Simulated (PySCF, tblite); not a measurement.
# C₇H₅ClO₂: Lewis adducts

Wanted: Lewis adducts for C₇H₅ClO₂ (`O=C(O)c1ccccc1Cl`).

Computed with tblite 0.8.0 and PySCF 2.14.0 and routines of our own; the level stands in each step. Atoms count from 0.

### 1 The system as given

15 atoms, charge 0, multiplicity 1; geometry from: start built from the parent or by distance geometry.

### 2 Optimising the geometry with GFN2-xTB

What the job is given:

```
{"job": {"kind": "relax", "xc": "GFN2-xTB", "basis": "xTB"}, "charge": 0, "multiplicity": 1}
O      2.295400    -1.568300    -0.806900
C      1.950400    -0.507400    -0.169100
O      2.976000     0.234500     0.452900
C      0.540600    -0.170300    -0.088600
C     -0.363600    -1.019400    -0.690900
C     -1.722300    -0.739200    -0.661200
C     -2.208600     0.382900     0.019500
C     -1.264500     1.198700     0.660800
C      0.088400     0.930500     0.622100
Cl     1.212000     1.990000     1.433700
H      3.904500    -0.126500     0.297000
H     -0.053200    -1.911900    -1.255500
H     -2.474500    -1.351700    -1.114600
H     -3.262200     0.593500     0.060700
H     -1.627200     2.080400     1.196200
```

The run is started by

```sh
> OMP_NUM_THREADS=1 python redox_run.py task.json out
```

One launch serves the whole session: the jobs run in the order shown.

The log of the run:

```text
step      E/eV     max force
  0    -821.75381    5.533
  1    -822.03845    4.986
  2    -822.18998    1.291
  3    -822.22574    0.773
  4    -822.28260    0.817
  5    -822.30349    0.484
  6    -822.31511    0.238
  7    -822.31995    0.234
  8    -822.32479    0.272
  9    -822.32686    0.165
 10    -822.32795    0.095
 11    -822.32867    0.086
 12    -822.32925    0.064
 13    -822.32952    0.034
 14    -822.32962    0.019
 15    -822.32967    0.016
 16    -822.32970    0.014
 17    -822.32973    0.013
 18    -822.32976    0.017
 19    -822.32979    0.015
 20    -822.32981    0.013
 21    -822.32983    0.011
 22    -822.32984    0.012
 23    -822.32985    0.013
 24    -822.32986    0.008
```

Along the way:

```
step  energy from step 0 (eV)  largest force (eV/Å)
   0                   0.0000                5.5328
   1                  -0.2846                4.9861
   2                  -0.4362                1.2910
   3                  -0.4719                0.7731
   4                  -0.5288                0.8170
   5                  -0.5497                0.4838
   6                  -0.5613                0.2378
   7                  -0.5661                0.2339
   8                  -0.5710                0.2725
   9                  -0.5730                0.1651
  10                  -0.5741                0.0950
  11                  -0.5749                0.0862
  12                  -0.5754                0.0643
  13                  -0.5757                0.0345
  14                  -0.5758                0.0190
  15                  -0.5759                0.0164
  16                  -0.5759                0.0137
  17                  -0.5759                0.0127
  18                  -0.5759                0.0166
  19                  -0.5760                0.0153
  20                  -0.5760                0.0132
  21                  -0.5760                0.0108
  22                  -0.5760                0.0121
  23                  -0.5760                0.0128
  24                  -0.5761                0.0079
```

Close pairs (by a distance rule), those that changed most:

```
  bond  before (Å)  after (Å)  change (Å)
 O0–C1       1.285      1.207      -0.078
 C1–O2       1.410      1.335      -0.075
O2–H10       1.008      0.970      -0.038
 C1–C3       1.452      1.485      +0.033
C8–Cl9       1.745      1.720      -0.024
C4–H11       1.101      1.079      -0.021
 C6–C7       1.403      1.382      -0.021
 C3–C4       1.379      1.398      +0.019
```

The end geometry stands in the next job.

### 3 Harmonic vibrations with GFN2-xTB

What the job is given:

```
{"job": {"kind": "ir", "xc": "GFN2-xTB", "basis": "xTB"}, "charge": 0, "multiplicity": 1}
O      2.327223    -1.571080    -0.813414
C      1.983466    -0.590812    -0.198211
O      2.869578     0.200653     0.411355
C      0.563880    -0.176821    -0.062981
C     -0.368779    -1.004150    -0.695398
C     -1.719216    -0.733459    -0.650126
C     -2.168294     0.385519     0.035311
C     -1.265472     1.217611     0.669084
C      0.096513     0.945237     0.626513
Cl     1.143398     2.036058     1.447046
H      3.766939    -0.141275     0.271832
H      0.011644    -1.865950    -1.222535
H     -2.420380    -1.386743    -1.145235
H     -3.223031     0.611415     0.078392
H     -1.606295     2.089776     1.204543
```

The log of the run:

```text
mode    cm-1     km/mol
  1     -15.4      4.55
  2     108.6      0.06
  3     194.5      1.34
  4     200.8      0.73
  5     271.2      1.24
  6     328.6      3.29
  7     389.7      3.17
  8     445.5      4.48
  9     458.7      0.10
 10     510.3      3.13
 11     600.2     29.76
 12     601.2     44.56
 13     663.6     76.50
 14     678.7     10.82
 15     731.3    108.49
 16     771.4     14.20
 17     792.5      4.51
 18     886.7      0.01
 19     925.8      0.40
 20     929.3      0.01
 21    1014.9     12.35
 22    1090.3      9.67
 23    1123.5    157.60
 24    1146.3     38.29
 25    1161.5     23.48
 26    1176.2      0.70
 27    1235.0      3.42
 28    1271.0    174.91
 29    1324.6     23.20
 30    1408.6     44.14
 31    1441.9     16.35
 32    1564.0     22.13
 33    1584.2     42.18
 34    1743.2    497.86
 35    3089.4      8.42
 36    3097.3      7.26
 37    3105.0     18.96
 38    3108.5     11.08
 39    3441.7     40.24
ZPE 266.953  H(298)-E 292.236  G(298)-E 176.975 kJ/mol  S 386.59 J/(mol K)
```

The strongest bands and the atoms that carry them (share of the mass-weighted mode):

```
cm⁻¹  km/mol                                 atoms
 601    44.6                     H10 48 %, C1 12 %
 664    76.5            H10 31 %, C8 17 %, C3 15 %
 731   108.5                      C1 42 %, C3 15 %
1124   157.6  O2 28 %, H10 26 %, C1 11 %, H12 10 %
1271   174.9            C1 45 %, H10 14 %, C3 14 %
1409    44.1   C3 17 %, H13 14 %, C5 13 %, C8 12 %
1584    42.2             C4 29 %, C7 22 %, C5 21 %
1743   497.9                      C1 62 %, O0 35 %
```

### 4 Relaxing the molecule at PBE0-D3(BJ)/ma-def2-SVP

The job, as its differences from that of step 3:

```diff
@@ -1,2 +1,2 @@
-{"job": {"kind": "ir", "xc": "GFN2-xTB", "basis": "xTB"}, "charge": 0, "multiplicity": 1}
+{"job": {"xc": "PBE0", "basis": "ma-def2-SVP", "d3": "d3bj", "grid": 1, "kind": "geom"}, "charge": 0, "multiplicity": 1}
 O      2.327223    -1.571080    -0.813414
```

The log of the run:

```text
step   0  E = -879.37855527  max force = 0.010730
step   1  E = -879.38029228  max force = 0.002390
step   2  E = -879.37950804  max force = 0.005294
step   3  E = -879.38033303  max force = 0.003106
step   4  E = -879.38051873  max force = 0.000983
step   5  E = -879.38053562  max force = 0.001323
step   6  E = -879.38054192  max force = 0.000813
step   7  E = -879.38055138  max force = 0.000400
optimisation converged
```

Run time: 3 min. Hardware: 1 thread of Arm Neoverse V1, shared host; peak memory 0.89 GiB.

The steps of the relaxation: (the energy doesn't fall at every step)

```
step  energy from step 0 (eV)  largest force component (eV/Å)
   0                   0.0000                          0.5518
   1                  -0.0473                          0.1229
   2                  -0.0259                          0.2722
   3                  -0.0484                          0.1597
   4                  -0.0534                          0.0505
   5                  -0.0539                          0.0680
   6                  -0.0541                          0.0418
   7                  -0.0543                          0.0206
```

Distances of close pairs at the start and the end, largest changes first:

```
  bond  before (Å)  after (Å)  change (Å)
C6–H13       1.080      1.093      +0.013
C5–H12       1.079      1.092      +0.013
C8–Cl9       1.720      1.733      +0.013
C7–H14       1.079      1.091      +0.012
C4–H11       1.079      1.092      +0.012
 C3–C8       1.397      1.408      +0.010
 C4–C5       1.378      1.387      +0.009
 C6–C7       1.382      1.390      +0.009
```

The end geometry stands in the next job.

```
                         at the end point                value
  point group (found at 0.08 Å tolerance)                   C1
rotational constants (GHz, main isotopes)  1.475, 1.200, 0.664
                        dipole moment (D)                 1.81
```

### 5 Single point (C₇H₅ClO₂): wB97X-D3(BJ)/ma-def2-SVP

Geometry: PBE0-D3(BJ)/ma-def2-SVP.

What the job is given:

```
{"job": {"kind": "sp", "xc": "wB97X", "basis": "ma-def2-SVP", "d3": "d3bj", "grid": 2}, "charge": 0, "multiplicity": 1}
O      2.338461    -1.473750    -0.960554
C      2.000998    -0.600851    -0.196460
O      2.873537     0.016919     0.599095
C      0.582522    -0.154825    -0.057626
C     -0.353875    -0.970975    -0.713252
C     -1.713701    -0.700229    -0.674815
C     -2.168899     0.417705     0.023860
C     -1.264485     1.250798     0.672580
C      0.104056     0.971728     0.637733
Cl     1.130260     2.100471     1.459497
H      3.743105    -0.362926     0.402269
H      0.034714    -1.834233    -1.256750
H     -2.417209    -1.357234    -1.189732
H     -3.235710     0.649858     0.064037
H     -1.607000     2.134379     1.212940
```

The log of the run:

```text
coarse grid: 14504 points
cycle   1  E = -879.8226369182  dE =  2.361e+00  |g| = 9.637e-01  |ddm| = 1.006e+01
cycle   2  E = -879.7497787570  dE =  7.286e-02  |g| = 1.230e+00  |ddm| = 6.001e+00
cycle   3  E = -880.0252746786  dE = -2.755e-01  |g| = 1.405e-01  |ddm| = 3.003e+00
cycle   4  E = -880.0285402458  dE = -3.266e-03  |g| = 7.240e-02  |ddm| = 4.876e-01
cycle   5  E = -880.0295815962  dE = -1.041e-03  |g| = 1.166e-02  |ddm| = 2.048e-01
cycle   6  E = -880.0296250137  dE = -4.342e-05  |g| = 4.623e-03  |ddm| = 7.969e-02
cycle   7  E = -880.0296322415  dE = -7.228e-06  |g| = 1.613e-03  |ddm| = 2.872e-02
final grid: 139480 points
cycle   8  E = -880.1440358477  dE = -2.403e-05  |g| = 6.181e-03  |ddm| = 1.370e-01
cycle   9  E = -880.1440344370  dE =  1.411e-06  |g| = 7.111e-03  |ddm| = 2.667e-02
cycle  10  E = -880.1440433324  dE = -8.895e-06  |g| = 6.857e-04  |ddm| = 1.253e-02
cycle  11  E = -880.1440434248  dE = -9.244e-08  |g| = 3.037e-04  |ddm| = 2.201e-03
cycle  12  E = -880.1440434494  dE = -2.462e-08  |g| = 9.131e-05  |ddm| = 1.020e-03
cycle  13  E = -880.1440434535  dE = -4.095e-09  |g| = 3.018e-05  |ddm| = 4.852e-04
converged SCF energy = -880.1440434535
```

Wall time 27 s (1 thread of Arm Neoverse V1, shared host); peak memory 1 GiB.

The fields below are evaluated on a grid from the run's orbitals.

Frontier orbitals at wB97X/ma-def2-SVP, with the share of their density that lies nearest to each atom:

```
orbital  energy (eV)                                       lies on
   HOMO        -9.73     Cl9 25 %; C5, C8 about 20 % each; C7 11 %
   LUMO         0.14  C1, C3, C6 about 16 % each; C8 11 %; O0 10 %
```

ELF in a plane through or near 15 of the atoms.

Ten even steps from '0' (0.00) to '9' (1.00):
```
0000000000000000000000000000
0000000000000000000000000000
0000000000124551000000000000
0000000002468873001000000000
0000000026831771079820000000
0000000006937440599950000000
0000002410777844699700000000
0000025885015229245101100000
0000577576017428348479930000
0001799676662641363599970000
0000252245782351273599950000
0000002577435827617311100000
0000038857303587636500000000
0000037878508985489981000000
0000003566119991089993000000
0000000011008960029950000000
0000000000000100000000000000
0000000000000000000000000000
0000000000000000000000000000
0000000000000000000000000000
```
The map spans 12.7 Å across and 10.5 Å up, centred on the molecule. Atoms in the plane (x, y in Å): O0 (-2.5, -1.5), C1 (-2.1, -0.4), O2 (-2.8, 0.7), C3 (-0.6, -0.1), C4 (0.2, -1.2), C5 (1.6, -1.2), C6 (2.2, 0.1), C7 (1.4, 1.3), C8 (0.0, 1.2), Cl9 (-0.8, 2.7), H10 (-3.8, 0.4), H11 (-0.3, -2.2), H12 (2.2, -2.1), H13 (3.3, 0.2), H14 (1.9, 2.2).

On the surface of density 0.002 e/bohr³ the electrostatic potential runs from -1.50 V near O0 to 2.37 V near H10.

### 6 Geometry optimisation with GFN2-xTB

This step treats C7H6ClO2−, `[O-][C@H](O)c1ccccc1Cl`.

What the job is given:

```
{"job": {"kind": "relax", "xc": "GFN2-xTB", "basis": "xTB"}, "charge": -1, "multiplicity": 1}
O      2.354700    -1.479900    -0.965800
C      1.990300    -0.592200    -0.219500
O      2.891000     0.009300     0.602300
C      0.580000    -0.140200    -0.078200
C     -0.357100    -0.974800    -0.701900
C     -1.724700    -0.702000    -0.683600
C     -2.168500     0.423500     0.012900
C     -1.253000     1.259800     0.677600
C      0.113100     0.964900     0.636500
Cl     1.120900     2.097800     1.464800
H      3.736200    -0.366900     0.395400
H      0.026300    -1.840900    -1.256900
H     -2.428400    -1.354900    -1.173100
H     -3.228300     0.647900     0.055200
H     -1.614500     2.151300     1.213400
H      2.026500     0.194500    -0.940300
```

The log of the run:

```text
step      E/eV     max force
  0    -839.15278    7.244
  1    -840.05765    4.051
  2    -840.54100    2.434
  3    -840.86344    1.351
  4    -840.94126    1.035
  5    -841.01414    0.739
  6    -841.03593    0.399
  7    -841.04972    0.429
  8    -841.06874    0.536
  9    -841.08068    0.448
 10    -841.08985    0.254
 11    -841.09593    0.193
 12    -841.10036    0.174
 13    -841.10379    0.163
 14    -841.10754    0.194
 15    -841.11167    0.168
 16    -841.11672    0.211
 17    -841.12236    0.185
 18    -841.12727    0.182
 19    -841.13103    0.182
 20    -841.13402    0.162
 21    -841.13638    0.145
 22    -841.13893    0.170
 23    -841.14258    0.199
 24    -841.14716    0.232
 25    -841.15179    0.304
 26    -841.15600    0.264
 27    -841.16046    0.415
 28    -841.16675    0.213
 29    -841.17246    0.182
 30    -841.17924    0.186
 31    -841.18405    0.174
 32    -841.18670    0.437
 33    -841.19140    0.266
 34    -841.19427    0.159
 35    -841.19901    0.182
 36    -841.20072    0.163
 37    -841.20459    0.185
 38    -841.20637    0.106
 39    -841.20839    0.181
 40    -841.21112    0.120
 41    -841.21460    0.170
 42    -841.21798    0.126
 43    -841.21955    0.112
 44    -841.22123    0.111
 45    -841.22263    0.111
 46    -841.22470    0.095
 47    -841.22662    0.107
 48    -841.22842    0.108
 49    -841.23012    0.105
 50    -841.23180    0.167
 51    -841.23286    0.097
 52    -841.23369    0.107
 53    -841.23406    0.083
 54    -841.23438    0.061
 55    -841.23471    0.060
 56    -841.23522    0.078
 57    -841.23573    0.065
 58    -841.23625    0.049
 59    -841.23672    0.057
 60    -841.23724    0.072
 61    -841.23789    0.069
 62    -841.23869    0.066
 63    -841.23949    0.062
 64    -841.24022    0.062
 65    -841.24082    0.125
 66    -841.24130    0.061
 67    -841.24175    0.102
 68    -841.24235    0.073
 69    -841.24287    0.101
 70    -841.24327    0.054
 71    -841.24356    0.046
 72    -841.24374    0.030
 73    -841.24387    0.027
 74    -841.24404    0.032
 75    -841.24422    0.036
 76    -841.24436    0.027
 77    -841.24448    0.024
 78    -841.24464    0.028
 79    -841.24487    0.038
 80    -841.24514    0.043
 81    -841.24540    0.035
 82    -841.24559    0.026
 83    -841.24574    0.030
 84    -841.24586    0.029
 85    -841.24597    0.027
 86    -841.24607    0.023
 87    -841.24615    0.025
 88    -841.24624    0.023
 89    -841.24632    0.028
 90    -841.24639    0.022
 91    -841.24644    0.021
 92    -841.24650    0.023
 93    -841.24657    0.021
 94    -841.24664    0.022
 95    -841.24670    0.018
 96    -841.24675    0.019
 97    -841.24680    0.023
 98    -841.24685    0.024
 99    -841.24691    0.017
100    -841.24696    0.013
101    -841.24699    0.013
102    -841.24701    0.011
103    -841.24702    0.011
104    -841.24704    0.010
```

Along the way: (not every step is listed)

```
step  energy from step 0 (eV)  largest force (eV/Å)
   0                   0.0000                7.2437
   1                  -0.9049                4.0512
   2                  -1.3882                2.4337
   3                  -1.7107                1.3507
   4                  -1.7885                1.0354
   5                  -1.8614                0.7385
   6                  -1.8832                0.3986
   7                  -1.8969                0.4291
   8                  -1.9160                0.5358
  17                  -1.9696                0.1854
  26                  -2.0032                0.2639
  35                  -2.0462                0.1820
  44                  -2.0684                0.1114
  53                  -2.0813                0.0831
  62                  -2.0859                0.0661
  71                  -2.0908                0.0458
  80                  -2.0924                0.0428
  89                  -2.0935                0.0284
  98                  -2.0941                0.0239
  99                  -2.0941                0.0169
 100                  -2.0942                0.0135
 101                  -2.0942                0.0133
 102                  -2.0942                0.0112
 103                  -2.0942                0.0109
 104                  -2.0943                0.0105
```

Close pairs (by a distance rule), those that changed most:

```
  bond  before (Å)  after (Å)  change (Å)
 C1–O2       1.360      1.500      +0.140
 C1–C3       1.488      1.562      +0.074
C1–H15       1.068      1.136      +0.069
 O0–C1       1.216      1.274      +0.058
 C6–C7       1.407      1.384      -0.023
C7–H14       1.101      1.081      -0.020
C4–H11       1.098      1.082      -0.016
O2–H10       0.948      0.963      +0.015
```

The final coordinates are the input of the step that follows.

### 7 Harmonic vibrations with GFN2-xTB

What the job is given:

```
{"job": {"kind": "ir", "xc": "GFN2-xTB", "basis": "xTB"}, "charge": -1, "multiplicity": 1}
O      2.371602    -1.153144    -1.356566
C      2.119653    -0.213272    -0.534520
O      2.672459    -0.453683     0.838842
C      0.602322     0.030237    -0.254644
C     -0.293724    -0.939714    -0.680137
C     -1.653433    -0.811596    -0.474447
C     -2.147803     0.315572     0.163176
C     -1.277214     1.302365     0.592299
C      0.083334     1.144949     0.381658
Cl     1.138064     2.398171     0.942076
H      2.947703    -1.375254     0.790451
H      0.144402    -1.788949    -1.187652
H     -2.334111    -1.584639    -0.809031
H     -3.211611     0.431550     0.328076
H     -1.646235     2.187914     1.090762
H      2.549061     0.806763    -0.791662
```

The log of the run:

```text
mode    cm-1     km/mol
  1      35.8      1.68
  2      83.8      1.37
  3     140.8      3.11
  4     169.2      1.50
  5     227.4     70.83
  6     255.9     30.11
  7     298.6      2.42
  8     385.4      0.30
  9     405.5      5.65
 10     430.3      1.00
 11     510.4     10.46
 12     521.1      3.66
 13     612.2      6.51
 14     665.8     11.25
 15     696.6     16.56
 16     754.3    239.63
 17     762.8     69.26
 18     800.4     45.44
 19     875.1      0.41
 20     901.1      1.36
 21     925.7      1.23
 22     998.7     45.60
 23    1071.7      5.80
 24    1103.6     16.22
 25    1124.1     11.16
 26    1159.9     13.93
 27    1176.2      2.22
 28    1220.8     31.00
 29    1242.0     62.24
 30    1322.1     24.17
 31    1348.3     55.00
 32    1383.0    368.67
 33    1426.4     53.36
 34    1438.7     25.63
 35    1574.7     30.29
 36    1580.5      9.45
 37    2399.4    323.96
 38    3031.3     30.66
 39    3044.9    142.58
 40    3061.7     24.85
 41    3066.3     55.28
 42    3567.9      5.12
ZPE 285.910  H(298)-E 313.415  G(298)-E 194.497 kJ/mol  S 398.85 J/(mol K)
```

The strongest bands and the atoms that carry them (share of the mass-weighted mode):

```
cm⁻¹  km/mol                       atoms
 227    70.8                    H10 78 %
 754   239.6  C1 39 %, O2 16 %, H12 10 %
 763    69.3                     C1 34 %
1242    62.2                    H15 64 %
1383   368.7  C1 40 %, H15 19 %, O0 15 %
2399   324.0                    H15 95 %
3045   142.6          H13 47 %, H12 33 %
3066    55.3                    H14 78 %
```

### 8 Optimising the geometry at PBE0-D3(BJ)/ma-def2-SVP

This step treats C7H6ClO2−, `[O-][C@H](O)c1ccccc1Cl`.

The job, as its differences from that of step 7:

```diff
@@ -1,2 +1,2 @@
-{"job": {"kind": "ir", "xc": "GFN2-xTB", "basis": "xTB"}, "charge": -1, "multiplicity": 1}
+{"job": {"xc": "PBE0", "basis": "ma-def2-SVP", "d3": "d3bj", "grid": 1, "kind": "geom"}, "charge": -1, "multiplicity": 1}
 O      2.371602    -1.153144    -1.356566
```

The log of the run:

```text
step   0  E = -879.98773493  max force = 0.015779
step   1  E = -879.98979654  max force = 0.004856
step   2  E = -879.99008689  max force = 0.002363
step   3  E = -879.99013628  max force = 0.002120
step   4  E = -879.99019207  max force = 0.001026
step   5  E = -879.99020167  max force = 0.000615
step   6  E = -879.99020528  max force = 0.000466
step   7  E = -879.99021248  max force = 0.000196
optimisation converged
```

Wall time 3.7 min (1 thread of Arm Neoverse V1, shared host); peak memory 1 GiB.

Step by step:

```
step  energy from step 0 (eV)  largest force component (eV/Å)
   0                   0.0000                          0.8114
   1                  -0.0561                          0.2497
   2                  -0.0640                          0.1215
   3                  -0.0653                          0.1090
   4                  -0.0669                          0.0528
   5                  -0.0671                          0.0316
   6                  -0.0672                          0.0240
   7                  -0.0674                          0.0101
```

Close pairs (by a distance rule), those that changed most:

```
  bond  before (Å)  after (Å)  change (Å)
C8–Cl9       1.731      1.757      +0.026
 O0–C1       1.274      1.299      +0.025
 C1–O2       1.500      1.477      -0.022
C4–H11       1.082      1.097      +0.015
C5–H12       1.083      1.095      +0.012
C7–H14       1.081      1.093      +0.011
 C5–C6       1.386      1.398      +0.011
C6–H13       1.083      1.094      +0.011
```

The final coordinates are the input of the step that follows.

```
                         at the end point                value
  point group (found at 0.08 Å tolerance)                   C1
rotational constants (GHz, main isotopes)  1.399, 1.152, 0.674
```

[end of part 1 of 3]
